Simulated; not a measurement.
# AlIn3N4: a trial structure relaxed, part 3 of 4

Aim: relax a trial structure of AlIn3N4 and see where it ends, then test the end with a random kick.

DFT PBE, scalar-relativistic, plane waves, PAW. The steps go on from the part before.

## 5. Final relaxation

The end of the coarse run is made exact in the group found at a tolerance of 0.06 Å and reduced to its primitive cell.

input.yaml

```yaml
crystal:
  lattice:
    - [3.4456195922, 0.0, 0.0]
    - [0.0, 3.4456195922, 0.0]
    - [0.0, 0.0, 9.8085012138]
  atoms:
    - { symbol: Al, position: [0.0, 0.0, 0.0] }
    - { symbol: In, position: [0.5, 0.5, 0.2315039287] }
    - { symbol: In, position: [0.0, 0.0, 0.5] }
    - { symbol: In, position: [0.5, 0.5, 0.7684960713] }
    - { symbol: "N", position: [0.5, 0.0, 0.0954839261] }
    - { symbol: "N", position: [0.0, 0.5, 0.3658295916] }
    - { symbol: "N", position: [0.5, 0.0, 0.6341704084] }
    - { symbol: "N", position: [0.0, 0.5, 0.9045160739] }
basis:
  ecutwfc: 420
kpoints:
  mp_grid: { grid: [10, 10, 4] }
hamiltonian:
  xc: pbe
scf:
  occupations: { method: gaussian, width: 0.01 }
output:
  forces: true
  stress: true
  eigenvalues: true
  write_density: true
  write_potential: true
  elf: true
  volumetric_format: npy
relax:
  adjacent_minimum: "off"
  f_tol: 0.01
  max_steps: 80
  cell: { stress_tol: 0.05 }
```

Launch:

```console
$ dft run input.yaml --threads 1 --pin off --max-ram 2560MiB --backend cpu --events-out ev --progress --plain --runs-dir out
```

The program printed:

```text
Warning: RAYON_NUM_THREADS=1 ignored (pool sized by the plan → 1); use --threads N
Engine: dft, x86_64-unknown-linux-gnu
Pseudopotentials: kind: paw
Pseudopotential: Al, paw, valence charge 3, recommended cutoff 420 eV (normal), Al.paw
Pseudopotential: In, paw, valence charge 13, recommended cutoff 420 eV (normal), In.paw
Pseudopotential: N, paw, valence charge 5, recommended cutoff 420 eV (normal), N.paw
Functional definition: PBE
  parameter kappa = 0.804
  parameter beta = 0.06672455060314922
  exchange = pbe_x(kappa = kappa, mu = beta*pi^2/3)
  correlation = pbe_c(beta = beta)
Crystal: 8 atoms, lattice volume = 116.449 Å³
Basis set: ecut = 420 eV, 2277 PW (Γ), exchange–correlation on 48×48×144 points (8 copies of the dense FFT grid, shifted against one another)
Bands: 39, of which v1, the nominal top of the filled ones, is band 31 counted from 1 (30 counted from 0)
Symmetry: 8 space group operations
Space group: P-4m2 (ITA 115), of the structure as read, at distance tolerance 4.9e-5 Å
k-points: 63 of 400 (time reversal used)
Non-local potential: Al, projectors of the file, l = 0: 2, l = 1: 2, l = 2: 1
Non-local potential: In, projectors of the file, l = 0: 2, l = 1: 2, l = 2: 2, l = 3: 2
Non-local potential: N, projectors of the file, l = 0: 2, l = 1: 2, l = 2: 1
PAW form: soft (Blöchl's): semilocal exchange-correlation on the pseudo side does not see the compensation charge
PAW one-centre angular grid: Al, 110 points (default); XC on 64 Gauss nodes
PAW one-centre angular grid: In, 590 points (default); XC on 64 Gauss nodes
PAW one-centre angular grid: N, 110 points (default); XC on 64 Gauss nodes
Initial density: superposition of atomic densities (neutral atoms: chi_scale 0, normalization atom), corrected by the library's trained network
Initial wavefunctions: pseudopotential atomic-orbital guess
Functional: x = pbe(κ = 0.804, μ = 0.2195149727645171), c = pbe(β = 0.06672455060314922)
SCF iter   1: F=—  HF=-18868.608234 eV  |F-HF|=—  |Δ(HF+E_count)|=         —  Δρ=2.38e-3  dr2=9.32e-3  ethr=1.77e-3  ⟨swp⟩=7.1  Hψ=10289  notcnv=0
preconditioner: auto → Resta (q_TF=auto, 2.456 Å⁻¹)  ε∞=4.5  [insulator: Δε(μ)=0.128 eV  Ē_g=14.481 eV  σ=0.010 eV  W_gap=1.00  n_scr=26 (ndim 8)  ℏωp=27.1 eV  f_vac=0.000  D(μ)=0.00/eV (n_scr^D=0)  ε∞_Penn≈4.5]
SCF iter   2: F=—  HF=-18868.608111 eV  |F-HF|=—  |Δ(HF+E_count)|=   1.23e-4  Δρ=1.10e-3  dr2=2.17e-3  ethr=1.50e-5  ⟨swp⟩=2.4  Hψ=4385  notcnv=0  defer=158
SCF iter   3: F=—  HF=-18868.608051 eV  |F-HF|=—  |Δ(HF+E_count)|=   5.95e-5  Δρ=2.20e-4  dr2=7.75e-5  ethr=3.50e-6  ⟨swp⟩=2.0  Hψ=3341  notcnv=0  defer=158
SCF iter   4: F=—  HF=-18868.608122 eV  |F-HF|=—  |Δ(HF+E_count)|=   7.08e-5  Δρ=5.98e-5  dr2=5.42e-6  ethr=1.25e-7  ⟨swp⟩=2.7  Hψ=4124  notcnv=0  defer=158
SCF iter   5: F=—  HF=-18868.608125 eV  |F-HF|=—  |Δ(HF+E_count)|=   2.35e-6  Δρ=2.19e-5  dr2=4.98e-7  ethr=8.75e-9  ⟨swp⟩=2.0  Hψ=4036  notcnv=0  defer=158
SCF iter   6: F=-18868.608125 eV  HF=-18868.608125 eV  |F-HF|=4.50e-9  |Δ(HF+E_count)|=   3.84e-7  Δρ=3.73e-6  dr2=2.16e-8  ethr=1.61e-10  ⟨swp⟩=13.1  Hψ=17761  notcnv=0
SCF 1 converged in 6 iterations: F = -18868.608125 eV  dr2 = 2.16e-8
relax step   1: F+E_penalty+E_count = -18868.60812499 eV  Δ(F+E_penalty+E_count) = +0.000e0 eV  max|allowed force component| = 7.329e-3 eV/Å  Δτ_max = 0.0000 Å  P = -0.247 GPa  Ω = 116.449 Å³  (6 SCF iters, dr2 threshold 1.00e-7 eV, accepted)
Crystal: 8 atoms, lattice volume = 116.256 Å³
Basis set: ecut = 420 eV, 2269 PW (Γ), exchange–correlation on 48×48×144 points (8 copies of the dense FFT grid, shifted against one another)
Initial density: handed on by an earlier stage of this run
Initial wavefunctions: those handed on with the density
iter 1 solved again at ethr=1.98e-7 eV; its pass at ethr=3.10e-3 eV (dr2=1.23e-4 eV) is discarded
SCF iter   1: F=—  HF=-18868.608729 eV  |F-HF|=—  |Δ(HF+E_count)|=         —  Δρ=2.99e-4  dr2=1.27e-4  ethr=1.98e-7  ⟨swp⟩=2.8  Hψ=11207  notcnv=0
preconditioner: auto → Resta (q_TF=auto, 2.457 Å⁻¹)  ε∞=4.5  [insulator: Δε(μ)=0.162 eV  Ē_g=14.491 eV  σ=0.010 eV  W_gap=1.00  n_scr=26 (ndim 8)  ℏωp=27.1 eV  f_vac=0.000  D(μ)=0.00/eV (n_scr^D=0)  ε∞_Penn≈4.5]
SCF iter   2: F=—  HF=-18868.608759 eV  |F-HF|=—  |Δ(HF+E_count)|=   2.94e-5  Δρ=1.10e-4  dr2=2.04e-5  ethr=1.98e-7  ⟨swp⟩=2.1  Hψ=3036  notcnv=0
SCF iter   3: F=—  HF=-18868.608754 eV  |F-HF|=—  |Δ(HF+E_count)|=   4.24e-6  Δρ=2.54e-5  dr2=7.38e-7  ethr=3.29e-8  ⟨swp⟩=2.0  Hψ=3146  notcnv=0
iter 4 did not close the SCF: its close was put off for the readings that it lacked (scf_convergence_deferred on its scf_iter line)
SCF iter   4: F=-18868.608755 eV  HF=-18868.608755 eV  |F-HF|=1.75e-8  |Δ(HF+E_count)|=   1.90e-7  Δρ=4.31e-6  dr2=2.13e-8  ethr=1.19e-9  ⟨swp⟩=2.4  Hψ=3668  notcnv=0
iter 5 did not close the SCF: its close was put off for the readings that it lacked (scf_convergence_deferred on its scf_iter line)
SCF iter   5: F=-18868.608755 eV  HF=-18868.608755 eV  |F-HF|=1.39e-9  |Δ(HF+E_count)|=   2.08e-8  Δρ=1.24e-6  dr2=2.05e-9  ethr=3.43e-11  ⟨swp⟩=2.9  Hψ=4411  notcnv=0
SCF iter   6: F=-18868.608755 eV  HF=-18868.608755 eV  |F-HF|=2.91e-11  |Δ(HF+E_count)|=   2.08e-9  Δρ=2.46e-7  dr2=6.55e-11  ethr=3.31e-12  ⟨swp⟩=5.0  Hψ=13151  notcnv=0
SCF 2 converged in 6 iterations: F = -18868.608755 eV  dr2 = 6.55e-11
relax step   2: F+E_penalty+E_count = -18868.60875461 eV  Δ(F+E_penalty+E_count) = -6.296e-4 eV  max|allowed force component| = 8.427e-3 eV/Å  Δτ_max = 0.0006 Å  P = -0.012 GPa  Ω = 116.256 Å³  energy of the carried Pulay correction = +4.680e-4 eV  (6 SCF iters, dr2 threshold 1.71e-7 eV, accepted)
Initial wavefunctions: pseudopotential atomic-orbital guess (no wavefunctions were taken with the density)
iter 1 solved again at ethr=4.07e-8 eV; its pass at ethr=3.10e-3 eV (dr2=2.52e-5 eV) is discarded
SCF iter   1: F=—  HF=-18868.608134 eV  |F-HF|=—  |Δ(HF+E_count)|=         —  Δρ=1.02e-5  dr2=2.56e-8  ethr=4.07e-8  ⟨swp⟩=3.4  Hψ=17916  notcnv=0
preconditioner: auto → Resta (q_TF=auto, 2.457 Å⁻¹)  ε∞=4.5  [insulator: Δε(μ)=0.159 eV  Ē_g=14.491 eV  σ=0.010 eV  W_gap=1.00  n_scr=26 (ndim 8)  ℏωp=27.1 eV  f_vac=0.000  D(μ)=0.00/eV (n_scr^D=0)  ε∞_Penn≈4.5]
SCF iter   2: F=—  HF=-18868.608190 eV  |F-HF|=—  |Δ(HF+E_count)|=   5.57e-5  Δρ=5.23e-6  dr2=4.66e-9  ethr=4.13e-11  ⟨swp⟩=2.9  Hψ=4579  notcnv=0
SCF iter   3: F=—  HF=-18868.608190 eV  |F-HF|=—  |Δ(HF+E_count)|=   1.42e-8  Δρ=1.83e-6  dr2=6.35e-10  ethr=7.51e-12  ⟨swp⟩=2.3  Hψ=3746  notcnv=0
iter 4 did not close the SCF: its close was put off for the readings that it lacked (scf_convergence_deferred on its scf_iter line)
SCF iter   4: F=-18868.608190 eV  HF=-18868.608190 eV  |F-HF|=0.00e0  |Δ(HF+E_count)|=   2.11e-9  Δρ=1.60e-7  dr2=8.25e-12  ethr=1.02e-12  ⟨swp⟩=2.2  Hψ=4316  notcnv=0
iter 5 did not close the SCF: its close was put off for the readings that it lacked (scf_convergence_deferred on its scf_iter line)
SCF iter   5: F=-18868.608190 eV  HF=-18868.608190 eV  |F-HF|=3.64e-12  |Δ(HF+E_count)|=  1.46e-11  Δρ=2.30e-8  dr2=6.14e-13  ethr=1.00e-12  ⟨swp⟩=1.0  Hψ=2457  notcnv=0
iter 6 did not close the SCF: its close was put off for the readings that it lacked (scf_convergence_deferred on its scf_iter line)
SCF iter   6: F=-18868.608190 eV  HF=-18868.608190 eV  |F-HF|=3.64e-12  |Δ(HF+E_count)|=  3.64e-12  Δρ=6.47e-9  dr2=6.54e-14  ethr=1.00e-12  ⟨swp⟩=1.0  Hψ=2457  notcnv=0
iter 7 did not close the SCF: its close was put off for the readings that it lacked (scf_convergence_deferred on its scf_iter line)
SCF iter   7: F=-18868.608190 eV  HF=-18868.608190 eV  |F-HF|=7.28e-12  |Δ(HF+E_count)|=  1.09e-11  Δρ=1.79e-9  dr2=3.93e-15  ethr=1.00e-12  ⟨swp⟩=1.0  Hψ=2457  notcnv=0
SCF iter   8: F=-18868.608190 eV  HF=-18868.608190 eV  |F-HF|=3.64e-12  |Δ(HF+E_count)|=  7.28e-12  Δρ=4.18e-10  dr2=3.09e-16  ethr=1.00e-12  ⟨swp⟩=2.3  Hψ=6484  notcnv=0
SCF 3 converged in 8 iterations: F = -18868.608190 eV  dr2 = 3.09e-16
relax step   3: F+E_penalty+E_count = -18868.60818981 eV  Δ(F+E_penalty+E_count) = +5.648e-4 eV  max|allowed force component| = 8.431e-3 eV/Å  Δτ_max = 0.0000 Å  P = -0.017 GPa  Ω = 116.256 Å³  stress off target by 2.53e-2 GPa  SCF on the basis re-selected at this cell (its energy is not comparable with the rows above)  (8 SCF iters)
basis re-selected at this cell: Δ(F+E_penalty+E_count) = +5.648e-4 eV, ΔP = -0.005 GPa vs the last step (what re-selecting the basis moved, of the pressure what is left beyond the Pulay correction that the steps carried, after the strain that the cell walked since its last selection, with what the two solves' SCF thresholds leave and, on support functions, any second-order correction that the steps lacked; it is no measure of the basis error at this ecutwfc). This SCF's stress stands 2.53e-2 GPa from its target on what of the cell is left free (relax.cell.stress_tol is 5.00e-2 GPa) and its largest allowed force component is 8.43e-3 eV/Å (relax.f_tol is 1.00e-2 eV/Å): within both
SCF converged after 8 iterations
Free energy (F): -18868.608190 eV
Harris-Foulkes:  -18868.608190 eV  (|F-HF|=3.64e-12)
Internal energy: -18868.608190 eV  (E = F + TS)
E sigma→0 (E₀):  -18868.608190 eV
Fermi energy:    8.984267 eV
--- Per-component energies (eV) ---
  E_band       = -10.849394
  E_kinetic    = 1274.422933
  E_local      = -4330.603489  (includes V_loc(G=0)·N_el)
  E_nonlocal   = 1299.416307
  E_hartree    = 1689.069331
  E_xc         = -923.468009
  E_vxc        = -629.764139  (∫ρ·V_xc dr)
  E_paw        = -13449.194156  (= ΣΔE_a)
  E_vpaw       = -1002.460105  (= ΣTr[D̂ρ^β])
  E_aug_tail   = 0.000438  (compensation charges beyond the density's cutoff)
  E_ewald      = -4428.251545
  E_smearing   = -0.000000  (= −TS)
  E_closure    = -0.000000  (closes the sum)
  Σ components = -18868.608190   (vs F -18868.608190, Δ=0.00e0)
--- Forces (eV/Å), atoms counted from 1 ---
  atom   1  Al     0.00000000    -0.00000000    -0.00000000
  atom   2  In     0.00000000    -0.00000000     0.00078199
  atom   3  In     0.00000000    -0.00000000    -0.00000000
  atom   4  In     0.00000000    -0.00000000    -0.00078199
  atom   5  N     -0.00000000     0.00000000    -0.00843116
  atom   6  N     -0.00000000     0.00000000     0.00003993
  atom   7  N     -0.00000000     0.00000000    -0.00003993
  atom   8  N     -0.00000000     0.00000000     0.00843116
  max |Σ_I F_I| component: 1.67e-16 eV/Å
--- Stress (GPa, compression-positive) ---
       -0.025299      -0.000000      -0.000000
       -0.000000      -0.025299       0.000000
       -0.000000       0.000000      -0.001572
  P = ⅓ Tr σ = -0.0174 GPa (-0.174 kbar)
--- Band table (eV; the first three rows and the last of 63) ---
  k-point 0: bands = ["-5.8709", "-5.7902", "-5.6661", "-5.1050", "-4.3815", "-4.3815", "-4.2932", "-4.2755", "-4.2755", "-4.2333", "-4.1451", "-4.1354", "-4.1354", "-4.0947", "-4.0774", "-4.0358", "-3.9829", "-3.7270", "-2.4563", "3.7362", "5.0108", "6.1130", "6.2833", "6.2833", "7.5259", "7.5259", "7.9203", "7.9203", "8.4407", "8.9044", "8.9044", "9.0637", "11.6774", "12.2684", "12.7688", "15.0640", "15.7394", "16.0153", "18.2301"]
  k-point 1: bands = ["-5.8723", "-5.7820", "-5.6726", "-5.0766", "-4.3836", "-4.3836", "-4.2933", "-4.2715", "-4.2715", "-4.2586", "-4.2017", "-4.1381", "-4.1374", "-4.1374", "-4.0946", "-4.0775", "-4.0358", "-3.4076", "-2.5778", "3.8140", "4.8625", "6.3081", "6.3081", "6.3128", "7.3556", "7.3556", "7.9600", "8.1434", "8.1434", "8.8257", "8.8257", "9.6282", "11.3268", "12.3363", "12.8167", "15.0735", "15.3402", "16.6990", "17.9736"]
  k-point 2: bands = ["-5.8736", "-5.7732", "-5.6799", "-5.0428", "-4.3855", "-4.3855", "-4.3745", "-4.2895", "-4.2675", "-4.2675", "-4.2267", "-4.1397", "-4.1394", "-4.1394", "-4.0945", "-4.0776", "-4.0357", "-3.0970", "-2.7944", "3.9086", "4.7151", "6.3358", "6.3358", "6.5451", "7.2393", "7.2393", "7.6013", "8.3583", "8.3583", "8.6983", "8.6983", "10.2053", "10.8273", "12.4084", "12.8203", "15.0940", "15.1704", "17.5520", "17.6410"]
  k-point 62: bands = ["-5.8502", "-5.8502", "-5.3847", "-5.3847", "-4.3658", "-4.3427", "-4.3390", "-4.2238", "-4.2238", "-4.0833", "-4.0742", "-4.0685", "-4.0536", "-4.0183", "-4.0146", "-2.5947", "-2.5947", "-1.8334", "-1.8334", "3.7006", "3.8871", "4.2717", "4.4300", "5.9930", "6.1607", "6.1607", "6.2095", "6.3425", "6.3974", "6.3974", "6.7572", "12.7635", "12.7635", "12.8962", "12.8962", "14.9232", "14.9316", "15.0503", "17.1450"]
--- Relaxed structure (2 steps of the walk, 2 accepted, 1 SCFs on fresh bases) ---
  F+E_penalty+E_count = -18868.60818981 eV   max|allowed force component| = 8.431e-3 eV/Å   (the final SCF, on the basis selected at the relaxed cell)
  cell:  # Å, volume = 116.2557 Å³
    - [3.443263852506343, -4.076773966784382e-34, -1.6772476530912503e-19]
    - [-2.717849311189588e-34, 3.443263852506343, -2.038386983392191e-34]
    - [-4.774550759587626e-19, -5.802590990037505e-34, 9.805585388776858]
  atoms:
    - { symbol: Al, position: [-1.0646255608872618e-33, 1.0480317252376654e-35, 1.3817123391900887e-21] }
    - { symbol: In, position: [0.5, 0.5, 0.23148701652137127] }
    - { symbol: In, position: [-6.98149604840373e-34, 6.637534259838548e-35, 0.5] }
    - { symbol: In, position: [0.5, 0.5, 0.7685129834786287] }
    - { symbol: N, position: [0.5, -1.0130973343964098e-34, 0.09554899272572408] }
    - { symbol: N, position: [4.544294073298262e-22, 0.5, 0.3658238401033983] }
    - { symbol: N, position: [0.5, 1.048031725237667e-35, 0.6341761598966019] }
    - { symbol: N, position: [5.140955513346797e-21, 0.5, 0.9044510072742761] }
```

It took 35 s on 1 thread of AMD EPYC 9R45 (Zen 5), shared host; peak memory 0.54 GiB.

Relaxation path:

```
step  energy from step 1 (eV/cell)  largest force component (eV/Å)  pressure (GPa)  volume (Å³)
   1                        0.0000                          0.0073           -0.25       116.45
   2                       -0.0006                          0.0084           -0.01       116.26
   3                       -0.0001                          0.0084           -0.02       116.26
```

Step 1 is the start. Step 3 repeats the geometry before it on a plane-wave basis chosen anew for that cell, so its energy need not be comparable with the rows above.

|  | before | after | change |
| --- | --- | --- | --- |
| a (Å) | 3.446 | 3.443 | -0.1 % |
| b (Å) | 3.446 | 3.443 | -0.1 % |
| c (Å) | 9.809 | 9.806 | 0.0 % |
| volume (Å³/atom) | 14.56 | 14.53 | -0.2 % |
| shortest distance (Å) | 1.961 | 1.960 | 0.0 % |
| space group (0.01 Å) | P-4m2 | P-4m2 | same |

The run keeps the 8 symmetry operations of the start, so it could not have lowered the symmetry.

Density in a lattice plane of the grid's cell (edges 3.44 and 9.81 Å, at 0.000 of the third edge), which holds Al and In and N.

Values in e/Å³, 12 rows by 6 columns:
```
 0.13  0.11  0.07  0.06  0.07  0.11
 0.05  0.05  0.05  0.06  0.05  0.05
 0.03  0.05  0.16  0.28  0.16  0.05
 0.08  0.19  1.22  3.14  1.22  0.19
 1.19  0.58  1.00  2.19  1.00  0.58
13.17  3.70  0.30  0.17  0.30  3.70
 1.19  0.48  0.10  0.05  0.10  0.48
 0.08  0.06  0.05  0.04  0.05  0.06
 0.03  0.04  0.08  0.12  0.08  0.04
 0.05  0.12  0.51  1.15  0.51  0.12
 0.13  0.35  1.80  3.63  1.80  0.35
 0.06  0.13  0.36  0.47  0.36  0.13
```
Columns run along the first of these edges and rows up along the second, over one cell in 6 and 12 even steps from the bottom left corner. Atoms in the plane (fractional): Al at (1.00, 0.00), In at (1.00, 0.50), N at (0.50, 0.10), N at (0.50, 0.63).

ELF in the same plane.

Ten even steps from '0' (0.00) to '9' (0.87):
```
00123210
11100011
10000000
00011100
00245420
01689861
13871783
22695962
01278721
00223220
01211121
22110112
11000001
00000000
00012100
00357530
13788873
16970796
04997994
10688860
```
Columns run along the first of these edges and rows up along the second, over one cell in 8 and 20 even steps from the bottom left corner. Atoms in the plane (fractional): Al at (1.00, 0.00), In at (1.00, 0.50), N at (0.50, 0.10), N at (0.50, 0.63).

Both are smooth fields of the valence electrons: close to the nuclei they are not physical.

The highest ELF values outside the cores: 0.89 on the N–Al line, 0.8 Å from N; 0.84 in the shell around N, 0.7 Å from N.

## 6. The same system, input altered

input.yaml

```yaml
crystal:
  lattice:
    - [3.4432638525, 0.0, 0.0]
    - [0.0, 3.4432638525, 0.0]
    - [0.0, 0.0, 9.8055853888]
  atoms:
    - { symbol: Al, position: [0.0, 0.0, 0.0] }
    - { symbol: In, position: [0.5, 0.5, 0.2314870165] }
    - { symbol: In, position: [0.0, 0.0, 0.5] }
    - { symbol: In, position: [0.5, 0.5, 0.7685129835] }
    - { symbol: "N", position: [0.5, 0.0, 0.0955489927] }
    - { symbol: "N", position: [0.0, 0.5, 0.3658238401] }
    - { symbol: "N", position: [0.5, 0.0, 0.6341761599] }
    - { symbol: "N", position: [0.0, 0.5, 0.9044510073] }
basis:
  ecutwfc: 420
kpoints:
  mp_grid: { grid: [10, 10, 4] }
hamiltonian:
  xc: pbe
scf:
  occupations: { method: gaussian, width: 0.01 }
  convergence: { dr2_threshold: 0.0001 }
output:
  forces: true
  eigenvalues: true
  stress: true
```

Launch:

```console
$ dft run input.yaml --threads 1 --pin off --max-ram 2560MiB --backend cpu --events-out ev --progress --plain --runs-dir out
```

The program printed, shortened:

```text
Warning: scf.convergence.dr2_threshold = 1e-4 eV is looser than this run's default, which is 1e-7 eV or tighter. The error in the forces grows as the threshold's square root, so leave the key out unless less accurate forces are enough
Warning: output.stress: scf.convergence.dr2_threshold = 1e-4 eV is looser than the 8e-10 eV advised for a printed stress (1e-10 eV for each atom of the cell: 8). What an SCF threshold leaves in a stress goes as its square root, and in the free energy as the threshold itself, and one [...]
Warning: RAYON_NUM_THREADS=1 ignored (pool sized by the plan → 1); use --threads N
[...]
Pseudopotentials: kind: paw
[...]
Fermi energy:    8.984255 eV
[...]
--- Forces (eV/Å), atoms counted from 1 ---
  atom   1  Al     0.00000000     0.00000000     0.00000000
  atom   2  In     0.00000000     0.00000000     0.00078174
  atom   3  In     0.00000000     0.00000000     0.00000000
  atom   4  In     0.00000000     0.00000000    -0.00078174
  atom   5  N     -0.00000000     0.00000000    -0.00839240
  atom   6  N     -0.00000000     0.00000000     0.00005690
  atom   7  N      0.00000000     0.00000000    -0.00005690
  atom   8  N     -0.00000000     0.00000000     0.00839240
[...]
--- Stress (GPa, compression-positive) ---
       -0.025283       0.000000      -0.000000
        0.000000      -0.025283       0.000000
       -0.000000       0.000000      -0.001520
  P = ⅓ Tr σ = -0.0174 GPa (-0.174 kbar)
--- Band table (eV; the first three rows and the last of 63) ---
[...]
```

Run time: 9.5 s. Hardware: 1 thread of AMD EPYC 9R45 (Zen 5), shared host; peak memory 0.51 GiB.

## 7. A look at that input

The program finished normally, with warnings (force scf threshold loose, stress scf threshold loose). Its log warns: «scf.convergence.dr2_threshold = 1e-4 eV is looser than this run's default, which is 1e-7 eV or tighter. The error in the forces grows as the threshold's square root ...»

The threshold asked is loose, but the program put off the close and ended at dr2 = 2.2e-8, so little accuracy was lost here.

To undo it: delete scf.convergence.dr2_threshold (the default then holds).

| run | ending | energy change | pressure (GPa) | gap (eV) | force (eV/Å) | cycles | time |
| --- | --- | --- | --- | --- | --- | --- | --- |
| step 5 | converged | 0 | 0.0 | 0.16 | 0.01 | - | 35 s |
| altered | converged | 0.0 meV/atom | 0.0 | 0.16 | 0.01 | 6 | 9.5 s |

Same state: the changed convergence setting leaves the energy within 0.5 meV/atom.

## 8. Reference for the kick test

input.yaml

```yaml
crystal:
  lattice:
    - [3.4432638525, 0.0, 0.0]
    - [0.0, 3.4432638525, 0.0]
    - [0.0, 0.0, 9.8055853888]
  atoms:
    - { symbol: Al, position: [1.0, 0.0, 0.0] }
    - { symbol: In, position: [0.5, 0.5, 0.2314870165] }
    - { symbol: In, position: [1.0, 0.0, 0.5] }
    - { symbol: In, position: [0.5, 0.5, 0.7685129835] }
    - { symbol: "N", position: [0.5, 1.0, 0.0955489927] }
    - { symbol: "N", position: [0.0, 0.5, 0.3658238401] }
    - { symbol: "N", position: [0.5, 0.0, 0.6341761599] }
    - { symbol: "N", position: [0.0, 0.5, 0.9044510073] }
basis:
  ecutwfc: 420
kpoints:
  mp_grid: { grid: [6, 6, 2] }
hamiltonian:
  xc: pbe
scf:
  occupations: { method: gaussian, width: 0.2 }
  lower_state_search: "off"
output:
  forces: true
  stress: true
  eigenvalues: true
```

Launch:

```console
$ dft run input.yaml --threads 1 --pin off --max-ram 2560MiB --backend cpu --events-out ev --progress --plain --runs-dir out
```

The program printed, shortened:

```text
[...]
SCF converged after 6 iterations
Free energy (F): -18868.598936 eV
[...]
E sigma→0 (E₀):  -18868.596295 eV
Entropy (-TS):   -0.005282 eV (-0.660 meV/atom)
Fermi energy:    9.063599 eV
[...]
--- Forces (eV/Å), atoms counted from 1 ---
  atom   1  Al    -0.00000000     0.00000000     0.00000000
  atom   2  In    -0.00000000     0.00000000     0.00095922
  atom   3  In    -0.00000000     0.00000000     0.00000000
[...]
  atom   5  N      0.00000000     0.00000000    -0.01061733
  atom   6  N      0.00000000     0.00000000    -0.00002398
  atom   7  N      0.00000000     0.00000000     0.00002398
  atom   8  N      0.00000000     0.00000000     0.01061733
[...]
--- Stress (GPa, compression-positive) ---
        0.008974       0.000000      -0.000000
        0.000000       0.008974       0.000000
       -0.000000       0.000000       0.016009
  P = ⅓ Tr σ = 0.0113 GPa (0.113 kbar)
--- Band table (eV; the first three rows and the last of 20) ---
[...]
```

It took 3.1 s on 1 thread of AMD EPYC 9R45 (Zen 5), shared host; peak memory 0.39 GiB.

The cell holds 8 atoms.

(Part 3 of 4 ends here.)
